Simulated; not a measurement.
# TaBr5: one candidate of a structure search, part 2 of 2

Aim: relax a trial structure of TaBr5 and see where it ends.

DFT PBE, scalar-relativistic, plane waves, PAW.

## Step 5: Full relaxation

The end of the coarse run is made exact in the group found at a tolerance of 0.06 Å and reduced to its primitive cell.

File input.yaml:

```yaml
crystal:
  lattice:
    - [5.3918883025, 0.0, 0.0]
    - [-2.6959441513, 4.6695122444, 0.0]
    - [0.0, 0.0, 8.4937848291]
  atoms:
    - { symbol: Ta, position: [0.0, 0.0, 0.0], spin: 2.33 }
    - { symbol: Br, position: [0.5, 0.0, 0.5] }
    - { symbol: Br, position: [0.0, 0.5, 0.5] }
    - { symbol: Br, position: [0.5, 0.5, 0.5] }
    - { symbol: Br, position: [0.3333333333, 0.6666666667, 0.0] }
    - { symbol: Br, position: [0.6666666667, 0.3333333333, 0.0] }
basis:
  ecutwfc: 420
kpoints:
  mp_grid: { grid: [12, 12, 6] }
hamiltonian:
  xc: pbe
scf:
  occupations: { method: gaussian, width: 0.1 }
output:
  forces: true
  stress: true
  eigenvalues: true
  populations: true
  write_density: true
  write_potential: true
  elf: true
  volumetric_format: npy
magnetization:
  spin_polarized: true
relax:
  adjacent_minimum: "off"
  f_tol: 0.01
  max_steps: 80
  cell: { stress_tol: 0.05 }
```

Run with:

```console
> dft run input.yaml --threads 1 --pin off --max-ram 2560MiB --backend cpu --events-out ev --progress --plain --runs-dir out
```

The log of the run:

```text
Warning: RAYON_NUM_THREADS=1 ignored (pool sized by the plan → 1); use --threads N
Engine: dft, x86_64-unknown-linux-gnu
Pseudopotentials: kind: paw
Pseudopotential: Ta, paw, valence charge 13, recommended cutoff 420 eV (normal), Ta.paw
Pseudopotential: Br, paw, valence charge 7, recommended cutoff 420 eV (normal), Br.paw
Functional definition: PBE
  parameter kappa = 0.804
  parameter beta = 0.06672455060314922
  exchange = pbe_x(kappa = kappa, mu = beta*pi^2/3)
  correlation = pbe_c(beta = beta)
Crystal: 6 atoms, lattice volume = 213.852 Å³
Basis set: ecut = 420 eV, 4127 PW (Γ), exchange–correlation on 80×80×120 points (8 copies of the dense FFT grid, shifted against one another)
Bands: 32, of which v1, the nominal top of the filled ones, is band 24 counted from 1 (23 counted from 0)
Symmetry: 24 space group operations
Space group: P6/mmm (ITA 191), of the structure as read, at distance tolerance 6.0e-5 Å
Magnetic group: BNS 191.233 (UNI 1463), of the structure as read, at distance tolerance 6.0e-5 Å
k-points: 76 of 864
Non-local potential: Ta, projectors of the file, l = 0: 3, l = 1: 2, l = 2: 2, l = 3: 1
Non-local potential: Br, projectors of the file, l = 0: 2, l = 1: 2, l = 2: 2
PAW form: soft (Blöchl's): semilocal exchange-correlation on the pseudo side does not see the compensation charge
PAW one-centre angular grid: Ta, 590 points (default); XC on 64 Gauss nodes
PAW one-centre angular grid: Br, 110 points (default); XC on 64 Gauss nodes
Starting moments: Σ|m| = 2.33 μB on 1 of 6 sites
Initial wavefunctions: pseudopotential atomic-orbital guess
Functional: x = pbe(κ = 0.804, μ = 0.2195149727645171), c = pbe(β = 0.06672455060314922)
SCF iter   1: F=—  HF=-23847.102587 eV  |F-HF|=—  |Δ(HF+E_count)|=         —  Δρ=3.47e-2 (↑3.47e-2 ↓2.52e-2)  dr2=3.55e1  dr2_m=2.16e-1  M=2.778 μB ∫|m|=2.815 μB  β_m=0.30  ethr=3.10e-3  ⟨swp⟩=7.2  Hψ=23611  notcnv=0
Mixer restart at iter 1: flushing history
preconditioner: auto → Kerker (q_TF=auto, 2.127 Å⁻¹)  [metal: Δε(μ)=0.010 eV  Ē_g=7.653 eV  σ=0.100 eV  W_gap=0.05  n_scr=34 (ndim 8)  ℏωp=16.0 eV  f_vac=0.070  D(μ)=7.55/eV (n_scr^D=54)]
spin=Collinear: Kerker preconditioning applied to the charge; magnetization (m = ρ↑ − ρ↓) channel mixes plain (no charge-response kernel on spin).
SCF iter   2: F=—  HF=-23845.523568 eV  |F-HF|=—  |Δ(HF+E_count)|=    1.58e0  Δρ=2.43e-2 (↑2.43e-2 ↓1.31e-2)  dr2=1.41e1  dr2_m=2.00e-1  M=3.390 μB ∫|m|=3.422 μB  β_m=0.51  ethr=3.10e-3  ⟨swp⟩=3.6  Hψ=10208  notcnv=0  defer=207
SCF iter   3: F=—  HF=-23844.478026 eV  |F-HF|=—  |Δ(HF+E_count)|=    1.05e0  Δρ=5.86e-3 (↑5.86e-3 ↓5.21e-3)  dr2=1.56e0  dr2_m=1.35e-2  M=3.328 μB ∫|m|=3.562 μB  β_m=0.54  ethr=3.10e-3  ⟨swp⟩=3.5  Hψ=11010  notcnv=0  defer=215
SCF iter   4: F=—  HF=-23844.232583 eV  |F-HF|=—  |Δ(HF+E_count)|=   2.45e-1  Δρ=7.63e-3 (↑7.63e-3 ↓4.68e-3)  dr2=2.81e-1  dr2_m=3.99e-2  M=2.959 μB ∫|m|=3.346 μB  β_m=0.77  ethr=3.10e-3  ⟨swp⟩=2.1  Hψ=6685  notcnv=0  defer=205
SCF iter   5: F=—  HF=-23844.532290 eV  |F-HF|=—  |Δ(HF+E_count)|=         —  Δρ=2.22e-3 (↑2.22e-3 ↓1.93e-3)  dr2=4.20e-2  dr2_m=5.69e-3  M=2.916 μB ∫|m|=3.176 μB  β_m=0.77  ethr=5.85e-4  ⟨swp⟩=3.4  Hψ=10191  notcnv=0  defer=209
Mixer restart at iter 5: flushing history
SCF iter   6: F=—  HF=-23844.535506 eV  |F-HF|=—  |Δ(HF+E_count)|=   3.22e-3  Δρ=1.19e-3 (↑1.19e-3 ↓7.38e-4)  dr2=3.41e-2  dr2_m=8.34e-4  M=2.925 μB ∫|m|=3.187 μB  β_m=0.89  ethr=8.75e-5  ⟨swp⟩=1.7  Hψ=6331  notcnv=0  defer=211
SCF iter   7: F=—  HF=-23844.532511 eV  |F-HF|=—  |Δ(HF+E_count)|=   3.00e-3  Δρ=5.81e-4 (↑5.81e-4 ↓4.38e-4)  dr2=8.01e-3  dr2_m=1.85e-4  M=2.898 μB ∫|m|=3.166 μB  β_m=0.94  ethr=7.11e-5  ⟨swp⟩=1.5  Hψ=5250  notcnv=0  defer=211
SCF iter   8: F=—  HF=-23844.534839 eV  |F-HF|=—  |Δ(HF+E_count)|=   2.33e-3  Δρ=5.49e-4 (↑5.49e-4 ↓2.64e-4)  dr2=2.94e-3  dr2_m=1.13e-4  M=2.861 μB ∫|m|=3.131 μB  β_m=0.97  ethr=1.67e-5  ⟨swp⟩=1.7  Hψ=5179  notcnv=0  defer=213
SCF iter   9: F=—  HF=-23844.535482 eV  |F-HF|=—  |Δ(HF+E_count)|=   6.43e-4  Δρ=1.37e-4 (↑1.37e-4 ↓1.37e-4)  dr2=2.57e-4  dr2_m=8.13e-6  M=2.871 μB ∫|m|=3.138 μB  β_m=0.99  ethr=6.12e-6  ⟨swp⟩=2.3  Hψ=6350  notcnv=0  defer=213
SCF iter  10: F=—  HF=-23844.535549 eV  |F-HF|=—  |Δ(HF+E_count)|=   6.76e-5  Δρ=7.87e-5 (↑7.87e-5 ↓4.82e-5)  dr2=1.18e-4  dr2_m=1.48e-6  M=2.872 μB ∫|m|=3.140 μB  β_m=0.99  ethr=5.36e-7  ⟨swp⟩=2.5  Hψ=7731  notcnv=0  defer=213
SCF iter  11: F=—  HF=-23844.535581 eV  |F-HF|=—  |Δ(HF+E_count)|=   3.15e-5  Δρ=6.59e-5 (↑6.59e-5 ↓2.40e-5)  dr2=5.54e-5  dr2_m=1.43e-6  M=2.869 μB ∫|m|=3.137 μB  β_m=1.00  ethr=2.46e-7  ⟨swp⟩=2.0  Hψ=6591  notcnv=0  defer=213
SCF iter  12: F=—  HF=-23844.535582 eV  |F-HF|=—  |Δ(HF+E_count)|=   1.04e-6  Δρ=1.76e-5 (↑1.76e-5 ↓1.21e-5)  dr2=6.28e-6  dr2_m=3.27e-8  M=2.870 μB ∫|m|=3.138 μB  β_m=1.00  ethr=1.15e-7  ⟨swp⟩=1.5  Hψ=5120  notcnv=0  defer=213
SCF iter  13: F=—  HF=-23844.535583 eV  |F-HF|=—  |Δ(HF+E_count)|=   7.48e-7  Δρ=7.89e-6 (↑7.89e-6 ↓3.79e-6)  dr2=1.00e-6  dr2_m=2.24e-8  M=2.870 μB ∫|m|=3.138 μB  β_m=1.00  ethr=1.31e-8  ⟨swp⟩=2.1  Hψ=6785  notcnv=0  defer=213
SCF iter  14: F=—  HF=-23844.535583 eV  |F-HF|=—  |Δ(HF+E_count)|=   5.63e-8  Δρ=1.11e-6 (↑1.11e-6 ↓8.21e-7)  dr2=1.54e-8  dr2_m=3.85e-10  M=2.870 μB ∫|m|=3.138 μB  β_m=1.00  ethr=2.09e-9  ⟨swp⟩=2.0  Hψ=6527  notcnv=0  defer=213
SCF iter  15: F=-23844.535583 eV  HF=-23844.535583 eV  |F-HF|=7.56e-9  |Δ(HF+E_count)|=   5.41e-9  Δρ=8.20e-7 (↑8.20e-7 ↓2.97e-7)  dr2=9.50e-9  dr2_m=2.32e-10  M=2.870 μB ∫|m|=3.138 μB  ethr=3.21e-11  ⟨swp⟩=14.3  Hψ=35288  notcnv=0
SCF 1 converged in 15 iterations: F = -23844.535583 eV  dr2 = 9.50e-9
relax step   1: F+E_penalty+E_count = -23844.53558275 eV  Δ(F+E_penalty+E_count) = +0.000e0 eV  max|allowed force component| = 1.480e-16 eV/Å  Δτ_max = 0.0000 Å  P = +0.164 GPa  Ω = 213.852 Å³  (15 SCF iters, dr2 threshold 1.00e-7 eV, accepted)
[... 18 lines left out ...]
relax step   2: F+E_penalty+E_count = -23844.53607825 eV  Δ(F+E_penalty+E_count) = -4.955e-4 eV  max|allowed force component| = 4.811e-16 eV/Å  Δτ_max = 0.0000 Å  P = -0.042 GPa  Ω = 214.876 Å³  energy of the carried Pulay correction = -7.716e-5 eV  (8 SCF iters, dr2 threshold 1.51e-7 eV, accepted)
[... 13 lines left out ...]
relax step   3: F+E_penalty+E_count = -23844.53613598 eV  Δ(F+E_penalty+E_count) = -5.772e-5 eV  max|allowed force component| = 4.441e-16 eV/Å  Δτ_max = 0.0000 Å  P = -0.000 GPa  Ω = 214.668 Å³  energy of the carried Pulay correction = -6.156e-5 eV  (8 SCF iters, dr2 threshold 1.01e-8 eV, accepted)
[... 9 lines left out ...]
relax step   4: F+E_penalty+E_count = -23844.53619607 eV  Δ(F+E_penalty+E_count) = -6.009e-5 eV  max|allowed force component| = 1.850e-16 eV/Å  Δτ_max = 0.0000 Å  P = -0.000 GPa  Ω = 214.668 Å³  stress off target by 7.49e-4 GPa  SCF on the basis re-selected at this cell (its energy is not comparable with the rows above)  (4 SCF iters)
basis re-selected at this cell: Δ(F+E_penalty+E_count) = -6.009e-5 eV, ΔP = -0.000 GPa vs the last step (what re-selecting the basis moved, of the pressure what is left beyond the Pulay correction that the steps carried, after the strain that the cell walked since its last selection, with what the two solves' SCF thresholds leave and, on support functions, any second-order correction that the steps lacked; it is no measure of the basis error at this ecutwfc). This SCF's stress stands 7.49e-4 GPa from its target on what of the cell is left free (relax.cell.stress_tol is 5.00e-2 GPa) and its largest allowed force component is 1.85e-16 eV/Å (relax.f_tol is 1.00e-2 eV/Å): within both
SCF converged after 4 iterations
Magnetization: 2.8684 μB (25.4342 up, 22.5658 down)
Absolute magnetization: 3.1377 μB (∫|ρ↑−ρ↓|, with the PAW one-centre terms)
Spin contamination: 0.0589 ħ² per cell (⟨S²⟩ above its minimum at these occupations)
Per-site moments (μB) at R_I (Å): [(2.108268490043678, 1.2865376126125259), (0.0036366251103911312, 1.1141742554466305), (0.0036366251103908754, 1.1141742554466305), (0.0036366251103907973, 1.1141742554466305), (-0.06164302105862531, 1.2865376126125259), (-0.06164302105862533, 1.2865376126125259)]
Free energy (F): -23844.536196 eV
Harris-Foulkes:  -23844.536196 eV  (|F-HF|=8.73e-11)
Internal energy: -23844.511391 eV  (E = F + TS)
E sigma→0 (E₀):  -23844.523794 eV
Entropy (-TS):   -0.024805 eV (-4.134 meV/atom)
Fermi energy:    3.604838 eV
--- Per-component energies (eV) ---
  E_band       = -425.749491
  E_kinetic    = 1023.404718
  E_local      = -2606.946856  (includes V_loc(G=0)·N_el)
  E_nonlocal   = 366.030865
  E_hartree    = 836.334482
  E_xc         = -1531.285402
  E_vxc        = -709.778288  (∫ρ·V_xc dr)
  E_paw        = -19630.662942  (= ΣΔE_a)
  E_vpaw       = -171.128977  (= ΣTr[D̂ρ^β])
  E_aug_tail   = 0.000156  (compensation charges beyond the density's cutoff)
  E_ewald      = -2301.386411
  E_smearing   = -0.024805  (= −TS)
  E_closure    = -0.000000  (closes the sum)
  Σ components = -23844.536196   (vs F -23844.536196, Δ=0.00e0)
--- Forces (eV/Å), atoms counted from 1 ---
  atom   1  Ta    -0.00000000     0.00000000     0.00000000
  atom   2  Br     0.00000000    -0.00000000     0.00000000
  atom   3  Br     0.00000000    -0.00000000     0.00000000
  atom   4  Br     0.00000000    -0.00000000     0.00000000
  atom   5  Br     0.00000000     0.00000000     0.00000000
  atom   6  Br    -0.00000000    -0.00000000     0.00000000
  max |Σ_I F_I| component: 1.11e-16 eV/Å
--- Stress (GPa, compression-positive) ---
       -0.000749      -0.000000       0.000000
        0.000000      -0.000749       0.000000
        0.000000       0.000000       0.000363
  P = ⅓ Tr σ = -0.0004 GPa (-0.004 kbar)
--- Band table (eV; the first three rows and the last of 152) ---
  k-point 0 ↑: bands = ["-65.8548", "-32.5363", "-32.5363", "-32.2430", "-13.5636", "-12.4219", "-11.0087", "-10.5160", "-10.5160", "-4.2220", "-1.7399", "-1.7399", "-1.4588", "-1.4588", "-1.0142", "0.1567", "0.9226", "0.9226", "1.4670", "1.9725", "1.9725", "2.5133", "3.1863", "3.1863", "3.7539", "4.6110", "4.9099", "4.9099", "5.6306", "5.6306", "7.8072", "7.9366"]
[... 3 lines left out ...]
--- Relaxed structure (3 steps of the walk, 3 accepted, 1 SCFs on fresh bases) ---
  F+E_penalty+E_count = -23844.53619607 eV   max|allowed force component| = 1.850e-16 eV/Å   (the final SCF, on the basis selected at the relaxed cell)
  cell:  # Å, volume = 214.6685 Å³
    - [5.402056996104876, 2.8921923772221722e-11, 0.0]
    - [-2.701028498077485, 4.678318591303816, 0.0]
    - [0.0, 0.0, 8.494137724144961]
  atoms:
    - { symbol: Ta, position: [-3.963963295976098e-34, -3.4828923382364916e-34, 0.0] }
    - { symbol: Br, position: [0.5, 4.0389678347315804e-28, 0.5] }
    - { symbol: Br, position: [0.0, 0.5, 0.5] }
    - { symbol: Br, position: [0.5, 0.5000000000000001, 0.5] }
    - { symbol: Br, position: [0.33333333333333337, 0.6666666666666667, 0.0] }
    - { symbol: Br, position: [0.6666666666666667, 0.3333333333333333, 0.0] }
--- Löwdin populations: 6 sites ---
  site symbol       q [e]    m [muB]
     0     Ta     12.2843     2.9970
     1     Br      6.9975     0.0022
     2     Br      6.9975     0.0022
     3     Br      6.9975     0.0022
     4     Br      7.2370    -0.0831
     5     Br      7.2370    -0.0831
  spilling = 0.005193 (of n_electrons = 48.000000)
```

Wall time 2.3 min (1 thread of Intel Xeon Gold 6455B (Sapphire Rapids), shared host); peak memory 1 GiB.

Relaxation path:

```
step  energy from step 1 (eV/cell)  largest force component (eV/Å)  pressure (GPa)  volume (Å³)
   1                        0.0000                          0.0000            0.16       213.85
   2                       -0.0005                          0.0000           -0.04       214.88
   3                       -0.0006                          0.0000            0.00       214.67
   4                       -0.0006                          0.0000            0.00       214.67
```

Step 1 is the start. Step 4 repeats the geometry before it on a plane-wave basis chosen anew for that cell, so its energy need not be comparable with the rows above.

|  | before | after | change |
| --- | --- | --- | --- |
| a (Å) | 5.392 | 5.402 | +0.2 % |
| b (Å) | 5.392 | 5.402 | +0.2 % |
| c (Å) | 8.494 | 8.494 | 0.0 % |
| volume (Å³/atom) | 35.64 | 35.78 | +0.4 % |
| shortest distance (Å) | 2.696 | 2.701 | +0.2 % |
| space group (0.01 Å) | P6/mmm | P6/mmm | same |

The run keeps the 24 symmetry operations of the start, so it could not have lowered the symmetry.

Per atom:

```tsv
atom	moment in the atom's sphere (μB)	Löwdin electrons
Ta1	2.11	12.28
Br2	0.00	7.00
Br3	0.00	7.00
Br4	0.00	7.00
Br5	-0.06	7.24
Br6	-0.06	7.24
```

The Löwdin counts miss 0.25 of the 48 electrons, which the atomic orbitals do not span, so they are no charges.

Density in a lattice plane of the grid's cell (edges 5.40 and 5.40 Å, at 0.000 of the third edge), which holds Ta and Br.

Values in e/Å³, 12 rows by 12 columns:
```
4.18 1.84 0.25 0.15 0.22 0.31 0.31 0.21 0.15 0.21 1.73 4.20
1.00 0.25 0.19 0.38 0.77 0.93 0.77 0.37 0.18 0.21 0.91 1.73
0.14 0.15 0.38 1.05 0.91 0.91 1.05 0.38 0.15 0.13 0.21 0.21
0.11 0.22 0.77 0.91 0.15 0.88 0.77 0.22 0.12 0.15 0.18 0.15
0.13 0.31 0.93 0.91 0.88 0.91 0.31 0.14 0.22 0.38 0.37 0.21
0.14 0.31 0.77 1.05 0.77 0.31 0.15 0.31 0.77 1.05 0.77 0.31
0.13 0.21 0.37 0.38 0.22 0.14 0.31 0.91 0.88 0.91 0.93 0.31
0.11 0.15 0.18 0.15 0.12 0.22 0.77 0.88 0.15 0.91 0.77 0.22
0.14 0.21 0.21 0.13 0.15 0.38 1.05 0.91 0.91 1.05 0.38 0.15
1.00 1.73 0.91 0.21 0.18 0.37 0.77 0.93 0.77 0.38 0.19 0.25
4.18 4.20 1.73 0.21 0.15 0.21 0.31 0.31 0.22 0.15 0.25 1.84
3.05 4.18 1.00 0.14 0.11 0.13 0.14 0.13 0.11 0.14 1.00 4.18
```
Columns run along the first of these edges and rows up along the second, over one cell in 12 and 12 even steps from the bottom left corner. Atoms in the plane (fractional): Ta at (1.00, 1.00), Br at (0.33, 0.67), Br at (0.67, 0.33).

ELF in the same plane.

Ten even steps from '0' (0.00) to '9' (0.87):
```
367521122333333221026863
775212466777776531036877
631136899999998741125777
111368998778999741012333
013689972127998631000100
124799610027997421112211
125897100048974212455532
125896101489731246888752
125898667886312579999852
125899999852125899999852
125899997521368876689852
125788864213798410169852
123555421247984000179852
111221112479972001699742
000100013689972127998631
133321014799987789986311
677752114789999999863113
777863013567777766421257
336862012233333322112576
026741011111111111014762
```
Columns run along the first of these edges and rows up along the second, over one cell in 24 and 20 even steps from the bottom left corner. Atoms in the plane (fractional): Ta at (1.00, 1.00), Br at (0.33, 0.67), Br at (0.67, 0.33).

Both are smooth fields of the valence electrons: close to the nuclei they are not physical.

Spin density (up less down) in a lattice plane of the grid's cell (edges 5.40 and 5.40 Å, at 0.000 of the third edge), which holds Ta and Br.

Values in e/Å³, 12 rows by 12 columns:
```
 0.23  0.16  0.04  0.01  0.00 -0.01 -0.01  0.00  0.01  0.04  0.16  0.23
 0.11  0.04  0.01  0.00 -0.02 -0.02 -0.02  0.00  0.01  0.04  0.11  0.16
 0.03  0.01  0.00 -0.02 -0.02 -0.02 -0.02  0.00  0.01  0.02  0.04  0.04
 0.01  0.00 -0.02 -0.02  0.01 -0.02 -0.02  0.00  0.01  0.01  0.01  0.01
 0.00 -0.01 -0.02 -0.02 -0.02 -0.02 -0.01  0.00  0.00  0.00  0.00  0.00
 0.00 -0.01 -0.02 -0.02 -0.02 -0.01  0.00 -0.01 -0.02 -0.02 -0.02 -0.01
 0.00  0.00  0.00  0.00  0.00  0.00 -0.01 -0.02 -0.02 -0.02 -0.02 -0.01
 0.01  0.01  0.01  0.01  0.01  0.00 -0.02 -0.02  0.01 -0.02 -0.02  0.00
 0.03  0.04  0.04  0.02  0.01  0.00 -0.02 -0.02 -0.02 -0.02  0.00  0.01
 0.11  0.16  0.11  0.04  0.01  0.00 -0.02 -0.02 -0.02  0.00  0.01  0.04
 0.23  0.23  0.16  0.04  0.01  0.00 -0.01 -0.01  0.00  0.01  0.04  0.16
 0.23  0.23  0.11  0.03  0.01  0.00  0.00  0.00  0.01  0.03  0.11  0.23
```
Columns run along the first of these edges and rows up along the second, over one cell in 12 and 12 even steps from the bottom left corner. Atoms in the plane (fractional): Ta at (1.00, 1.00), Br at (0.33, 0.67), Br at (0.67, 0.33).

Outside the cores ELF peaks at 0.93 beside Br, off the lines to its neighbours, 0.9 Å from Br; 0.88 in the shell around Br, 1.0 Å from Br; 0.52 beside Ta, off the lines to its neighbours, 1.6 Å from Ta.

## Step 6: What came out

What follows sums up all 2 parts. Changes of volume or cell count from the first structure of part 1.

| quantity | value |
| --- | --- |
| symmetry at the end (tolerance 0.05 Å) | space group P6/mmm (No. 191) |
| conventional cell | a = 5.402 Å, b = 5.402 Å, c = 8.494 Å, α = 90.00°, β = 90.00°, γ = 120.00° |
| volume | 35.78 Å³/atom |
| energy over the elements | +0.61 eV/atom |
| gap on the mesh | none (metal) |
| total moment | 2.87 μB/cell |

**Reading.** The space group P6/mmm (No. 191) is kept, and the volume per atom grows by 3.0 % from the first guess. The formation energy is positive, so the separate elements lie lower. No finished test with a distortion of lower symmetry is shown, so the end may be a saddle point. The runs treat Ta without spin-orbit coupling. Layers here are held mostly by dispersion, which this level lacks, so their spacing and the stiffness across them are unreliable there. Other magnetic orders were not searched.
